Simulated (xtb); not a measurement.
# Si3NH8O (SMILES [SiH2]O[SiH2]N[SiH3]): GFN2-xTB

What is the electronic atomisation energy of Si3NH8O at GFN2-xTB? 

Program for the calculation: xtb 6.7.1.

6 further runs of the same task are left out: 6 set aside as unsound or not needed.

## Step 1: The structure to begin with

The species is Si3NH8O (13 atoms), meant as a doublet with charge 0. As SMILES, `[SiH2]O[SiH2]N[SiH3]`. The coordinates come from a GFN2-xTB relaxation. This is one conformer, not always the lowest.

Bond lengths: Si1–O2 1.623 Å, O2–Si3 1.614 Å, Si3–N4 1.731 Å, N4–Si5 1.729 Å, Si1–H6 1.458 Å, Si1–H7 1.457 Å, Si3–H8 1.461 Å, Si3–H9 1.461 Å, N4–H10 1.005 Å, Si5–H11 1.465 Å, Si5–H12 1.465 Å, Si5–H13 1.469 Å. Some angles: Si1–O2–Si3 154.4°, O2–Si3–N4 110.4°, Si3–N4–Si5 130.2°, O2–Si1–H6 109.9°, O2–Si1–H7 108.0°, O2–Si3–H8 104.2°, O2–Si3–H9 107.5°, N4–Si3–H8 112.0°, N4–Si3–H9 107.7°, Si3–N4–H10 114.2°.

## Step 2: Energy and gradient at GFN2-xTB

The input, start.xyz:

```xyz
13

Si    -1.74123000     0.36439000     1.79537000
O     -1.01413000    -0.89701000     1.07876000
Si     0.14819000    -1.60875000     0.21504000
N      1.09375000    -0.42136000    -0.61648000
Si     0.64873000     1.13759000    -1.21722000
H     -0.75789000     1.15271000     2.52778000
H     -2.49663000     1.08470000     0.77868000
H     -0.57543000    -2.47716000    -0.71072000
H      1.02936000    -2.30093000     1.15196000
H      2.02631000    -0.72148000    -0.84181000
H      1.75188000     1.54251000    -2.09165000
H     -0.61136000     1.05245000    -1.95901000
H      0.49844000     2.09234000    -0.11069000
```

The run is started by

```
$ xtb --uhf 1 --grad -- start.xyz > xtb.out
```

The log of the run:

```text
* xtb version 6.7.1
   ID    Z sym.   atoms
    1   14 Si     1, 3, 5
    2    8 O      2
    3    7 N      4
    4    1 H      6-13

           -------------------------------------------------
          |                Calculation Setup                |
           -------------------------------------------------

          program call               : xtb --uhf 1 --grad -- start.xyz
          coordinate file            : start.xyz
          omp threads                :                     1

           -------------------------------------------------
          |                 G F N 2 - x T B                 |
           -------------------------------------------------

      * Hamiltonian:
        H0-scaling (s, p, d)           1.850000    2.230000    2.230000
        zeta-weighting                 0.500000
      * Dispersion:
        s8                             2.700000
        a1                             0.520000
        a2                             5.000000
        s9                             5.000000
      * Repulsion:
        kExp                           1.500000    1.000000
        rExp                           1.000000
      * Coulomb:
        alpha                          2.000000
        third order                    shell-resolved
        anisotropic                    true
        a3                             3.000000
        a5                             4.000000
        cn-shift                       1.200000
        cn-exp                         4.000000
        max-rad                        5.000000

          ...................................................
          :                      SETUP                      :
          :.................................................:
          :  # basis functions                  46          :
          :  # atomic orbitals                  43          :
          :  # shells                           21          :
          :  # electrons                        31          :
          :  max. iterations                   250          :
          :  Hamiltonian                  GFN2-xTB          :
          :  restarted?                      false          :
          :  GBSA solvation                  false          :
          :  PC potential                    false          :
          :  electronic temp.          300.0000000     K    :
          :  accuracy                    1.0000000          :
          :  -> integral cutoff          0.2500000E+02      :
          :  -> integral neglect         0.1000000E-07      :
          :  -> SCF convergence          0.1000000E-05 Eh   :
          :  -> wf. convergence          0.1000000E-03 e    :
          :  Broyden damping             0.4000000          :
          :  net charge                          0          :
          :  unpaired electrons                  1          :
          ...................................................

 iter      E             dE          RMSdq      gap      omega  full diag
   1    -16.3946074 -0.163946E+02  0.697E+00    2.67       0.0  T
   2    -16.4920550 -0.974476E-01  0.401E+00    2.15       1.0  T
   3    -16.4962425 -0.418748E-02  0.216E+00    2.46       1.0  T
   4    -16.4965169 -0.274453E-03  0.898E-01    2.34       1.0  T
   5    -16.4972021 -0.685135E-03  0.328E-01    2.49       1.0  T
   6    -16.4976056 -0.403516E-03  0.170E-01    2.43       1.0  T
   7    -16.4976388 -0.332301E-04  0.612E-02    2.44       1.0  T
   8    -16.4976399 -0.108342E-05  0.249E-02    2.44       1.1  T
   9    -16.4976380  0.191786E-05  0.242E-02    2.44       1.1  T
  10    -16.4976406 -0.260622E-05  0.763E-03    2.44       3.6  T
  11    -16.4976407 -0.141019E-06  0.198E-03    2.44      14.0  T
  12    -16.4976407 -0.204014E-08  0.102E-03    2.44      27.2  T
  13    -16.4976407 -0.130385E-08  0.269E-04    2.44     103.1  T
  14    -16.4976407 -0.209742E-09  0.131E-04    2.44     211.2  T

   *** convergence criteria satisfied after 14 iterations ***

         #    Occupation            Energy/Eh            Energy/eV
      -------------------------------------------------------------
         1        2.0000           -0.7618248             -20.7303
       ...           ...                  ...                  ...
        10        2.0000           -0.4322975             -11.7634
        11        2.0000           -0.4289625             -11.6727
        12        2.0000           -0.4230556             -11.5119
        13        2.0000           -0.4151521             -11.2969
        14        2.0000           -0.4071991             -11.0805
        15        2.0000           -0.3762977             -10.2396
        16        1.0000           -0.2749744              -7.4824 (HOMO)
        17                         -0.1852885              -5.0420 (LUMO)
        18                         -0.1754824              -4.7751
        19                         -0.1665392              -4.5318
        20                         -0.1609664              -4.3801
        21                         -0.1484346              -4.0391
       ...                                ...                  ...
        43                          0.9147789              24.8924
      -------------------------------------------------------------
                  HL-Gap            0.0896859 Eh            2.4405 eV
             Fermi-level           -0.2778838 Eh           -7.5616 eV

 SCC (total)                   0 d,  0 h,  0 min,  0.008 sec
 SCC setup                      ...        0 min,  0.000 sec (  0.886%)
 Dispersion                     ...        0 min,  0.000 sec (  0.489%)
 classical contributions        ...        0 min,  0.000 sec (  0.172%)
 integral evaluation            ...        0 min,  0.001 sec ( 16.444%)
 iterations                     ...        0 min,  0.004 sec ( 52.041%)
 molecular gradient             ...        0 min,  0.002 sec ( 28.798%)
 printout                       ...        0 min,  0.000 sec (  1.070%)

         :::::::::::::::::::::::::::::::::::::::::::::::::::::
         ::                     SUMMARY                     ::
         :::::::::::::::::::::::::::::::::::::::::::::::::::::
         :: total energy             -16.353813426768 Eh    ::
         :: gradient norm              0.000483877448 Eh/a0 ::
         :: HOMO-LUMO gap              2.440476448776 eV    ::
         ::.................................................::
         :: SCC energy               -16.497612035045 Eh    ::
         :: -> isotropic ES            0.068161113133 Eh    ::
         :: -> anisotropic ES         -0.000276720015 Eh    ::
         :: -> anisotropic XC          0.002450179687 Eh    ::
         :: -> dispersion             -0.011319242922 Eh    ::
         :: repulsion energy           0.143798608277 Eh    ::
         :: add. restraining           0.000000000000 Eh    ::
         :: total charge               0.000000000000 e     ::
         :::::::::::::::::::::::::::::::::::::::::::::::::::::

           -------------------------------------------------
          |                Property Printout                |
           -------------------------------------------------

    * Orbital Energies and Occupations

         #    Occupation            Energy/Eh            Energy/eV
      -------------------------------------------------------------
         1        2.0000           -0.7618248             -20.7303
       ...           ...                  ...                  ...
         4        2.0000           -0.5860227             -15.9465
         5        2.0000           -0.5473236             -14.8934
         6        2.0000           -0.4843197             -13.1790
         7        2.0000           -0.4814788             -13.1017
         8        2.0000           -0.4799875             -13.0611
         9        2.0000           -0.4613420             -12.5538
        10        2.0000           -0.4322975             -11.7634
        11        2.0000           -0.4289625             -11.6727
        12        2.0000           -0.4230556             -11.5119
        13        2.0000           -0.4151521             -11.2969
        14        2.0000           -0.4071991             -11.0805
        15        2.0000           -0.3762977             -10.2396
        16        1.0000           -0.2749744              -7.4824 (HOMO)
        17                         -0.1852885              -5.0420 (LUMO)
        18                         -0.1754824              -4.7751
        19                         -0.1665392              -4.5318
        20                         -0.1609664              -4.3801
        21                         -0.1484346              -4.0391
        22                         -0.1453293              -3.9546
        23                         -0.1216827              -3.3112
        24                         -0.1108917              -3.0175
        25                         -0.1009040              -2.7457
        26                         -0.0605288              -1.6471
        27                         -0.0446402              -1.2147
       ...                                ...                  ...
        43                          0.9147789              24.8924
      -------------------------------------------------------------
                  HL-Gap            0.0896859 Eh            2.4405 eV
             Fermi-level           -0.2778838 Eh           -7.5616 eV

     #   Z          covCN         q      C6AA      α(0)
     1  14 Si       2.680     0.408   179.107    29.391
     2   8 O        1.540    -0.456    22.056     6.336
     3  14 Si       3.580     0.556    97.046    18.940
     4   7 N        2.500    -0.453    31.937     8.393
     5  14 Si       3.654     0.492    97.680    18.947
     6   1 H        0.920    -0.076     4.800     3.427
     7   1 H        0.920    -0.075     4.776     3.418
     8   1 H        0.919    -0.097     5.473     3.659
     9   1 H        0.919    -0.105     5.732     3.745
    10   1 H        0.862     0.141     1.461     1.893
    11   1 H        0.918    -0.116     6.180     3.888
    12   1 H        0.918    -0.108     5.867     3.788
    13   1 H        0.917    -0.110     5.929     3.808

 Mol. C6AA /au·bohr⁶  :       3649.548262
 Mol. C8AA /au·bohr⁸  :     148391.552290
 Mol. α(0) /au        :        109.632365

Wiberg/Mayer (AO) data.
largest (>0.10) Wiberg bond orders for each atom

 ---------------------------------------------------------------------------
     #   Z sym  total        # sym  WBO       # sym  WBO       # sym  WBO
 ---------------------------------------------------------------------------
     1  14 Si   2.931 --     2 O    1.080     6 H    0.890     7 H    0.889
     2   8 O    2.335 --     3 Si   1.104     1 Si   1.080
     3  14 Si   3.970 --     2 O    1.104     4 N    1.045     9 H    0.873
                             8 H    0.873
     4   7 N    3.279 --     5 Si   1.070     3 Si   1.045    10 H    0.973
     5  14 Si   3.759 --     4 N    1.070    12 H    0.892    13 H    0.887
                            11 H    0.887
     6   1 H    0.992 --     1 Si   0.890
     7   1 H    0.992 --     1 Si   0.889
     8   1 H    0.991 --     3 Si   0.873
     9   1 H    0.989 --     3 Si   0.873
    10   1 H    0.980 --     4 N    0.973
    11   1 H    0.985 --     5 Si   0.887
    12   1 H    0.988 --     5 Si   0.892
    13   1 H    0.988 --     5 Si   0.887
 ---------------------------------------------------------------------------

Topologies differ in total number of bonds
Writing topology from bond orders to xtbtopo.mol

molecular dipole:
                 x           y           z       tot (Debye)
 q only:       -0.100       0.190       0.163
   full:        0.316       0.089      -0.142       0.908
molecular quadrupole (traceless):
                xx          xy          yy          xz          yz          zz
 q only:        0.949      -2.254      -1.234      -3.488       1.326       0.285
  q+dip:        1.699      -2.018      -1.175       1.717       2.199      -0.524
   full:        1.284      -3.085       0.166      -0.278       1.818      -1.450

           -------------------------------------------------
          | TOTAL ENERGY              -16.353813426768 Eh   |
          | GRADIENT NORM               0.000483877448 Eh/α |
          | HOMO-LUMO GAP               2.440476448776 eV   |
           -------------------------------------------------

------------------------------------------------------------------------
------------------------------------------------------------------------
 total:
 * wall-time:     0 d,  0 h,  0 min,  0.014 sec
 *  cpu-time:     0 d,  0 h,  0 min,  0.014 sec
 * ratio c/w:     1.000 speedup
 SCF:
 * wall-time:     0 d,  0 h,  0 min,  0.008 sec
 *  cpu-time:     0 d,  0 h,  0 min,  0.008 sec
 * ratio c/w:     1.000 speedup
```

Standard error:

```text
normal termination of xtb
```

Wall time 0.029 s (1 thread of Intel Xeon 6975P-C (Granite Rapids), shared host).

## Step 3: The H atom: the energy at GFN2-xTB

The input, start.xyz:

```xyz
1
H
H      0.00000     0.00000     0.00000
```

Run the same way, it converges to -0.39348 Eh (log not shown).

## Step 4: The N atom: a single-point energy at GFN2-xTB

The input, detailed.inp:

```
$chrg 0
$spin 3
$end
```

The input, start.xyz:

```xyz
1

N      0.00000000     0.00000000     0.00000000
```

Run the same way, it converges to -2.60582 Eh (log not shown).

## Step 5: The O atom: a single-point energy at GFN2-xTB

The input, .CHRG:

```
0
```

The input, .UHF:

```
2
```

The input, geom.xyz:

```xyz
1

O      0.00000     0.00000     0.00000
```

Run the same way, it converges to -3.76761 Eh (log not shown).

## Step 6: The Si atom: the energy at GFN2-xTB

The input, in.coord:

```
$coord angs
     0.0000000     0.0000000     0.0000000  Si
$end
```

Run the same way, it converges to -1.56961 Eh (log not shown).

## Step 7: Outcome

Level: GFN2-xTB.

```
                                quantity          value
                  molecule: total energy   -16.35381 Eh
                 molecule: dipole moment         0.91 D
   molecule: HOMO energy (partly filled)       -7.48 eV
                   molecule: LUMO energy       -5.04 eV
             molecule: dispersion energy  -29.72 kJ/mol
      molecule: largest force on an atom     0.012 eV/Å
molecule: mean polarisability (D4 model)    109.6 bohr³
                    H atom: total energy    -0.39348 Eh
                   H atom: dipole moment         0.00 D
     H atom: HOMO energy (partly filled)      -10.71 eV
  H atom: mean polarisability (D4 model)      5.0 bohr³
                    N atom: total energy    -2.60582 Eh
                   N atom: dipole moment         0.00 D
     N atom: HOMO energy (partly filled)      -12.67 eV
  N atom: mean polarisability (D4 model)      7.5 bohr³
                    O atom: total energy    -3.76761 Eh
                   O atom: dipole moment         0.00 D
     O atom: HOMO energy (partly filled)      -15.50 eV
  O atom: mean polarisability (D4 model)      5.2 bohr³
                   Si atom: total energy    -1.56961 Eh
                  Si atom: dipole moment         0.00 D
    Si atom: HOMO energy (partly filled)       -4.84 eV
                    Si atom: LUMO energy       -4.84 eV
 Si atom: mean polarisability (D4 model)     38.9 bohr³
           electronic atomisation energy      57.789 eV
```

In words: The method runs without spin polarisation, so open shells lack the exchange term that lowers high spin: such energies come out too high. Taking the molecule apart into free atoms costs 57.79 eV (5576 kJ/mol), before zero-point energy and without spin-orbit coupling. Tight-binding and semi-empirical models aren't fitted to free atoms, so this value can be far from the true one.
